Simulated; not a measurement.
# AlTlCu2: the cost of one run

Computed with an electronic-structure code (DFT PBE, scalar-relativistic, plane waves, PAW, unless a step's input says otherwise).

## (1) The system as given

It takes space group P4/mmm (No. 123, tetragonal). The conventional cell has a = 3.158 Å, b = 3.158 Å, c = 6.126 Å, α = 90.00°, β = 90.00°, γ = 90.00°. Sc (site symmetry 4/mmm) has 8 Cu at 2.78 Å and 2 Al at 3.06 Å and 4 Sc at 3.16 Å as nearest neighbours. Around Al (site symmetry 4/mmm) lie 8 Cu at 2.64 Å. Around Cu (site symmetry 4mm) lie 4 Al at 2.64 Å and 4 Sc at 2.78 Å and 1 Cu at 2.81 Å.

Coordinates:

```cif
data_structure
_symmetry_space_group_name_H-M 'P 1'
_symmetry_Int_Tables_number 1
_cell_length_a 3.1575
_cell_length_b 3.1575
_cell_length_c 6.1264
_cell_angle_alpha 90.000
_cell_angle_beta 90.000
_cell_angle_gamma 90.000
_cell_volume 61.08
loop_
_atom_site_label
_atom_site_type_symbol
_atom_site_fract_x
_atom_site_fract_y
_atom_site_fract_z
_atom_site_occupancy
Sc1 Sc 0.00000 0.00000 0.50000 1
Al1 Al 0.00000 0.00000 0.00000 1
Cu1 Cu 0.50000 0.50000 0.22932 1
Cu2 Cu 0.50000 0.50000 0.77068 1
```

The structure comes from the Materials Project (structure only).

## (2) Substitution of an element: Sc → Tl, first probe

What differs from the listed cell: Tl takes all sites of Sc, and lengths are scaled by 0.973 as a first guess of the size; strain xx, yy, zz, yz, xz, xy = +0.1, +0.1, +0.1, +0.0, +0.0, +0.0 %.

The input, input.yaml:

```yaml
crystal:
  lattice:
    - [3.07570976, 0.0, 0.0]
    - [0.0, 3.07570976, 0.0]
    - [0.0, 0.0, 5.9676385769]
  atoms:
    - { symbol: Tl, position: [0.0, 0.0, 0.5] }
    - { symbol: Al, position: [0.0, 0.0, 0.0] }
    - { symbol: Cu, position: [0.5, 0.5, 0.229318] }
    - { symbol: Cu, position: [0.5, 0.5, 0.770682] }
basis:
  ecutwfc: 420
kpoints:
  mp_grid: { grid: [6, 6, 4] }
hamiltonian:
  xc: pbe
scf:
  occupations: { method: gaussian, width: 0.1 }
output:
  forces: true
  stress: true
  eigenvalues: true
```

Run with:

```bash
> dft run input.yaml --threads 1 --pin off --max-ram 1331MiB --backend cpu --events-out ev --progress --plain --runs-dir out
```

Q: Estimate wall time and peak memory on 1 thread of an x86-64 CPU, shared host.

About 5.9 s, with a peak of 0.38 GiB.
